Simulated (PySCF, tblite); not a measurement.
**C3H9BrGeSi: geometry, infrared bands and NMR shifts**

What infrared bands and NMR shifts should C3H9BrGeSi (`C=C[Si@H](Br)[GeH2][CH3]`) show?

Programs: tblite 0.8.0 and PySCF 2.14.0, with density-fitted response routines of our own. Each step states its level of theory. These are calculated values for one molecule in the gas phase, unless marked as measured. Atoms are numbered from 0 throughout.

### Step 1. Starting geometry

15 atoms, charge 0, multiplicity 1; geometry from: force field or distance geometry start.

Bonds of the start (Å): C0–C1 1.33, C1–Si2 1.87, Si2–Br3 2.24, Si2–Ge4 2.30, Ge4–C5 1.94, C0–H6 1.08, C0–H7 1.09, C1–H8 1.08, Si2–H9 1.47, Ge4–H10 1.56, Ge4–H11 1.55, C5–H12 1.11, C5–H13 1.11, C5–H14 1.11.

### Step 2. Relaxing the molecule with GFN2-xTB

Job settings and geometry (Å):

```
{"job": {"kind": "relax", "xc": "GFN2-xTB", "basis": "xTB"}, "charge": 0, "multiplicity": 1}
C     -2.062000     0.849800     0.065100
C     -1.943100    -0.434700    -0.245300
Si    -0.488800    -1.428100     0.375400
Br    -0.386900    -1.299200     2.613100
Ge     1.461300    -0.605000    -0.534200
C      1.708800     1.246100    -0.003200
H     -1.335500     1.366400     0.677200
H     -2.920900     1.414200    -0.295300
H     -2.686800    -0.935500    -0.839600
H     -0.669100    -2.828200    -0.031600
H      1.386400    -0.686400    -2.089100
H      2.650400    -1.455300    -0.029000
H      0.908100     1.875100    -0.433200
H      1.675600     1.316000     1.103100
H      2.698100     1.612900    -0.355400
```

On the command line:

```bash
OMP_NUM_THREADS=1 python probes_run.py task.json out
```

This one command runs all jobs of the session in turn.

The log of the run:

```text
step      E/eV     max force
  0    -510.02515    0.801
  1    -510.07317    0.526
  2    -510.10320    0.486
  3    -510.11943    0.448
  4    -510.14064    0.373
  5    -510.15211    0.328
  6    -510.16215    0.464
  7    -510.17455    0.397
  8    -510.18227    0.298
  9    -510.18608    0.191
 10    -510.18774    0.105
 11    -510.18920    0.126
 12    -510.19082    0.130
 13    -510.19219    0.135
 14    -510.19304    0.073
 15    -510.19350    0.046
 16    -510.19386    0.049
 17    -510.19427    0.065
 18    -510.19476    0.059
 19    -510.19526    0.068
 20    -510.19569    0.053
 21    -510.19601    0.042
 22    -510.19626    0.038
 23    -510.19647    0.035
 24    -510.19668    0.040
 25    -510.19691    0.040
 26    -510.19715    0.041
 27    -510.19738    0.042
 28    -510.19759    0.055
 29    -510.19788    0.066
 30    -510.19833    0.073
 31    -510.19895    0.074
 32    -510.19950    0.075
 33    -510.19982    0.055
 34    -510.20002    0.049
 35    -510.20026    0.065
 36    -510.20061    0.071
 37    -510.20104    0.057
 38    -510.20143    0.039
 39    -510.20176    0.046
 40    -510.20211    0.052
 41    -510.20248    0.053
 42    -510.20274    0.033
 43    -510.20287    0.028
 44    -510.20295    0.023
 45    -510.20308    0.032
 46    -510.20329    0.046
 47    -510.20355    0.045
 48    -510.20381    0.049
 49    -510.20404    0.047
 50    -510.20429    0.048
 51    -510.20456    0.056
 52    -510.20478    0.041
 53    -510.20491    0.024
 54    -510.20499    0.022
 55    -510.20508    0.027
 56    -510.20523    0.042
 57    -510.20540    0.045
 58    -510.20558    0.039
 59    -510.20574    0.040
 60    -510.20597    0.041
 61    -510.20628    0.059
 62    -510.20661    0.064
 63    -510.20685    0.041
 64    -510.20700    0.034
 65    -510.20714    0.032
 66    -510.20734    0.063
 67    -510.20769    0.088
 68    -510.20838    0.093
 69    -510.20945    0.114
 70    -510.21027    0.206
 71    -510.21200    0.112
 72    -510.21306    0.245
 73    -510.21459    0.178
 74    -510.21636    0.070
 75    -510.21820    0.139
 76    -510.21943    0.108
 77    -510.22116    0.089
 78    -510.22244    0.088
 79    -510.22437    0.127
 80    -510.22571    0.136
 81    -510.22190    0.453
 82    -510.22719    0.089
 83    -510.22758    0.050
 84    -510.22809    0.074
 85    -510.22846    0.066
 86    -510.22881    0.076
 87    -510.22923    0.063
 88    -510.22979    0.079
 89    -510.23055    0.090
 90    -510.23112    0.079
 91    -510.23157    0.061
 92    -510.23193    0.056
 93    -510.23228    0.075
 94    -510.23275    0.064
 95    -510.23338    0.054
 96    -510.23384    0.036
 97    -510.23402    0.033
 98    -510.23412    0.032
 99    -510.23419    0.028
100    -510.23427    0.036
101    -510.23438    0.032
102    -510.23456    0.039
103    -510.23473    0.035
104    -510.23488    0.032
105    -510.23500    0.026
106    -510.23510    0.019
107    -510.23516    0.023
108    -510.23521    0.018
109    -510.23525    0.018
110    -510.23530    0.027
111    -510.23535    0.018
112    -510.23541    0.020
113    -510.23547    0.015
114    -510.23549    0.011
115    -510.23550    0.005
```

Hardware: 1 thread of Intel Xeon at 2.50GHz, shared host.

Step by step: (not every step is listed)

```tsv
step	energy from step 0 (eV)	largest force (eV/Å)
0	0.0000	0.8012
1	-0.0480	0.5258
2	-0.0781	0.4862
3	-0.0943	0.4478
4	-0.1155	0.3731
5	-0.1270	0.3279
6	-0.1370	0.4638
7	-0.1494	0.3973
8	-0.1571	0.2981
18	-0.1696	0.0587
28	-0.1724	0.0550
38	-0.1763	0.0394
48	-0.1787	0.0488
58	-0.1804	0.0389
68	-0.1832	0.0930
78	-0.1973	0.0878
88	-0.2046	0.0791
98	-0.2090	0.0316
108	-0.2101	0.0178
110	-0.2101	0.0267
111	-0.2102	0.0180
112	-0.2103	0.0203
113	-0.2103	0.0148
114	-0.2103	0.0112
115	-0.2104	0.0054
```

Distances of close pairs at the start and the end, largest changes first:

```tsv
bond	before (Å)	after (Å)	change (Å)
Ge4–H10	1.559	1.510	-0.049
Si2–Ge4	2.304	2.343	+0.039
Ge4–H11	1.547	1.508	-0.038
Ge4–C5	1.942	1.969	+0.027
C5–H14	1.112	1.087	-0.026
C5–H13	1.109	1.088	-0.021
C5–H12	1.105	1.088	-0.017
C1–Si2	1.867	1.879	+0.012
```

The next job starts from the end point, and lists it.

### Step 3. Harmonic vibrations with GFN2-xTB

Job settings and geometry (Å):

```
{"job": {"kind": "ir", "xc": "GFN2-xTB", "basis": "xTB"}, "charge": 0, "multiplicity": 1}
C     -2.718642     0.566779     0.289927
C     -1.947141    -0.287985    -0.363057
Si    -0.497108    -1.233749     0.367468
Br    -0.378456    -0.699369     2.534986
Ge     1.550595    -0.619744    -0.591722
C      2.132835     1.192862    -0.089861
H     -2.581649     0.773640     1.339909
H     -3.525768     1.099351    -0.189313
H     -2.127668    -0.455149    -1.418900
H     -0.776956    -2.668984     0.391653
H      1.494151    -0.711451    -2.097990
H      2.642393    -1.594703    -0.227238
H      1.435337     1.937016    -0.469098
H      2.176012     1.293791     0.992863
H      3.117650     1.415686    -0.491539
```

The log of the run:

```text
mode    cm-1     km/mol
  1      11.1      1.20
  2      46.8      0.98
  3      64.5      3.96
  4      94.4      2.39
  5     112.7      6.92
  6     135.3      0.17
  7     159.5      6.98
  8     319.4     11.45
  9     326.7     20.41
 10     346.4      5.20
 11     444.7     22.80
 12     473.1     16.31
 13     571.8      8.14
 14     588.5     56.27
 15     615.2    378.81
 16     632.9    104.70
 17     643.7    212.49
 18     725.9    109.03
 19     811.9    230.11
 20     832.0     91.82
 21     866.4    220.58
 22     924.4      9.71
 23    1001.7      9.41
 24    1018.2     12.54
 25    1267.5      6.06
 26    1331.7      6.76
 27    1420.5     13.89
 28    1457.1      0.20
 29    1458.5      1.71
 30    1662.7     10.33
 31    1905.3    377.55
 32    1971.4    551.02
 33    2247.4    275.11
 34    3002.0     22.99
 35    3004.0     23.49
 36    3017.4     19.10
 37    3020.1     32.26
 38    3079.0     24.19
 39    3101.8     48.04
```

Hardware: 1 thread of Intel Xeon at 2.50GHz, shared host.

Which atoms move in the most intense modes:

```tsv
cm⁻¹	km/mol	atoms
615	378.8	H11 36 %, H9 24 %, H10 22 %
644	212.5	H9 60 %
726	109.0	Si2 38 %, C1 33 %
812	230.1	H14 38 %, C5 15 %, H12 12 %, H11 11 %
866	220.6	H10 48 %, H11 47 %
1905	377.6	H10 59 %, H11 40 %
1971	551.0	H11 59 %, H10 40 %
2247	275.1	H9 97 %
```

### Step 4. Shielding tensors: PBE0/pcSseg-1

Same as in step 3 but for these lines:

```diff
@@ -1,2 +1,2 @@
-{"job": {"kind": "ir", "xc": "GFN2-xTB", "basis": "xTB"}, "charge": 0, "multiplicity": 1}
+{"job": {"kind": "nmr", "xc": "PBE0", "basis": "pcSseg-1"}, "charge": 0, "multiplicity": 1}
 C     -2.718642     0.566779     0.289927
```

Method: GIAO PBE0/pcSseg-1 NMR shielding, non-relativistic, gas phase.

The log of the run:

```text
coarse grid: 58952 points
cycle   1  E = -5058.9829935708  dE = -1.516e+00  |g| = 1.132e+00  |ddm| = 3.676e+00
cycle   2  E = -5058.9493801461  dE =  3.361e-02  |g| = 9.918e-01  |ddm| = 1.061e+00
cycle   3  E = -5059.0645922102  dE = -1.152e-01  |g| = 1.899e-01  |ddm| = 7.649e-01
cycle   4  E = -5059.0706443579  dE = -6.052e-03  |g| = 4.078e-02  |ddm| = 1.717e-01
cycle   5  E = -5059.0708773221  dE = -2.330e-04  |g| = 1.497e-02  |ddm| = 4.079e-02
cycle   6  E = -5059.0709346905  dE = -5.737e-05  |g| = 3.078e-03  |ddm| = 1.482e-02
cycle   7  E = -5059.0709367257  dE = -2.035e-06  |g| = 9.443e-04  |ddm| = 3.312e-03
final grid: 120016 points
cycle   8  E = -5059.0709117752  dE =  8.533e-08  |g| = 1.244e-03  |ddm| = 2.723e-03
cycle   9  E = -5059.0709114226  dE =  3.526e-07  |g| = 1.748e-03  |ddm| = 2.399e-03
cycle  10  E = -5059.0709121153  dE = -6.926e-07  |g| = 2.003e-04  |ddm| = 1.348e-03
cycle  11  E = -5059.0709121254  dE = -1.009e-08  |g| = 1.409e-05  |ddm| = 1.871e-04
cycle  12  E = -5059.0709121254  dE = -4.002e-11  |g| = 6.003e-06  |ddm| = 2.525e-05
converged SCF energy = -5059.0709121254

GIAO shielding tensors (ppm)
atom      isotropic    diamagn.    paramagn.     s11        s22        s33       span
  0 C       40.822     252.637    -211.815    -84.030     32.783    173.711    257.741
  1 C       49.054     262.472    -213.418    -62.114     39.685    169.591    231.704
  2 Si     351.187     878.955    -527.768    290.249    358.199    405.112    114.863
  3 Br    2830.774    3126.459    -295.684   2736.115   2848.061   2908.148    172.033
  4 Ge    1586.587    2758.601   -1172.014   1519.269   1552.165   1688.327    169.058
  5 C      197.583     251.843     -54.260    194.278    198.458    200.012      5.734
  6 H       25.056      31.433      -6.376     21.171     22.759     31.239     10.068
  7 H       24.989      28.343      -3.354     22.269     24.240     28.457      6.188
  8 H       25.242      31.222      -5.980     23.596     24.085     28.047      4.451
  9 H       25.846      27.452      -1.605     21.467     23.910     32.162     10.695
 10 H       28.010      30.619      -2.609     21.387     22.314     40.328     18.941
 11 H       27.958      29.971      -2.013     21.563     22.393     39.918     18.354
 12 H       31.465      32.232      -0.768     25.961     28.932     39.502     13.541
 13 H       31.112      31.237      -0.125     24.548     30.478     38.312     13.764
 14 H       31.327      28.628       2.699     25.424     27.538     41.019     15.594
```

Wall time 88 s (1 thread of Intel Xeon at 2.50GHz, shared host); peak memory 1 GiB.

Shifts follow as δ = σ(reference) − σ, with reference shieldings (ppm) from runs at the same level and on the same kind of geometry: 1H TMS 31.72, 13C TMS 186.9, 29Si TMS 349.2, 73Ge GeMe4 1331, 79Br HBr 2622. The references are single molecules in the gas phase. Atoms listed in one row are averaged.

```tsv
atoms	environment	σ (ppm)	δ (ppm)
C0	terminal =CH2 carbon	40.8	146.1
C1	alkene CH	49.1	137.9
C5	methyl carbon bonded to Ge	197.6	-10.7
H7	hydrogen on a terminal =CH2 carbon	24.99	6.73
H6	hydrogen on a terminal =CH2 carbon	25.06	6.66
H8	hydrogen on an alkene CH	25.24	6.47
H9	hydrogen on a silicon bonded to C, Br, Ge	25.85	5.87
H11	hydrogen on a germanium bonded to C, Si	27.96	3.76
H10	hydrogen on a germanium bonded to C, Si	28.01	3.71
H12, H13, H14	hydrogen on a methyl carbon bonded to Ge	31.30	0.42
Si2	silicon bonded to C, Br, Ge, H	351.2	-2.0
Br3	bromine bonded to Si	2831	-209
Ge4	germanium bonded to C, Si, 2 H	1587	-256
```

The run also stored atomic charges by several schemes (e):

```tsv
atoms	Mulliken	IAO	Hirshfeld	ESP fit
C0	-0.14	-0.27	-0.08	-0.39
C1	-0.51	-0.43	-0.15	-0.07
Si2	0.84	0.60	0.26	0.03
Br3	-0.39	-0.27	-0.11	-0.14
Ge4	-0.06	0.35	0.24	0.40
C5	-0.54	-0.66	-0.20	-0.55
```

Mayer bond orders: C0–C1 2.00, C1–Si2 0.89, Si2–Br3 0.89, Si2–Ge4 0.88, Ge4–C5 1.00.

### Step 5. What came out

| quantity | value |
| --- | --- |
| strongest single infrared mode (GFN2-xTB) | 1971 cm⁻¹, 551 km/mol |
| zero-point energy (GFN2-xTB) | 63.9 kcal/mol |
| 13C shifts against TMS (PBE0/pcSseg-1) | 146.1, 137.9, -10.7 ppm |
| 1H shifts against TMS (PBE0/pcSseg-1, means over atoms taken as alike) | 6.73, 6.66, 6.47, 5.87, 3.76, 3.71, 0.42 ppm |
| 29Si shifts against TMS (PBE0/pcSseg-1) | -2.0 ppm |
| 79Br shifts against HBr (PBE0/pcSseg-1) | -209 ppm |
| 73Ge shifts against GeMe4 (PBE0/pcSseg-1) | -256 ppm |

What this shows: Relaxing lowered the energy by 0.210 eV in 115 steps; the close pair that moved most is Ge4–H10, from 1.559 to 1.510 Å. No mode is imaginary among the 39: a minimum at this level. The strongest single mode, at 1971 cm⁻¹, moves mainly H11 and H10. Unscaled tight-binding wavenumbers are off by several per cent, some by more. Its intensities can rank the bands wrongly. The most deshielded carbon is C0 (terminal =CH2 carbon), at 146.1 ppm: an sp2 carbon of a C=C bond. At PBE0/pcSseg-1: Shielding is most anisotropic at C0 (span 258 ppm, paramagnetic term -212 ppm). Spin-orbit coupling is left out, which matters for shieldings and couplings at and beside the heavy atoms.
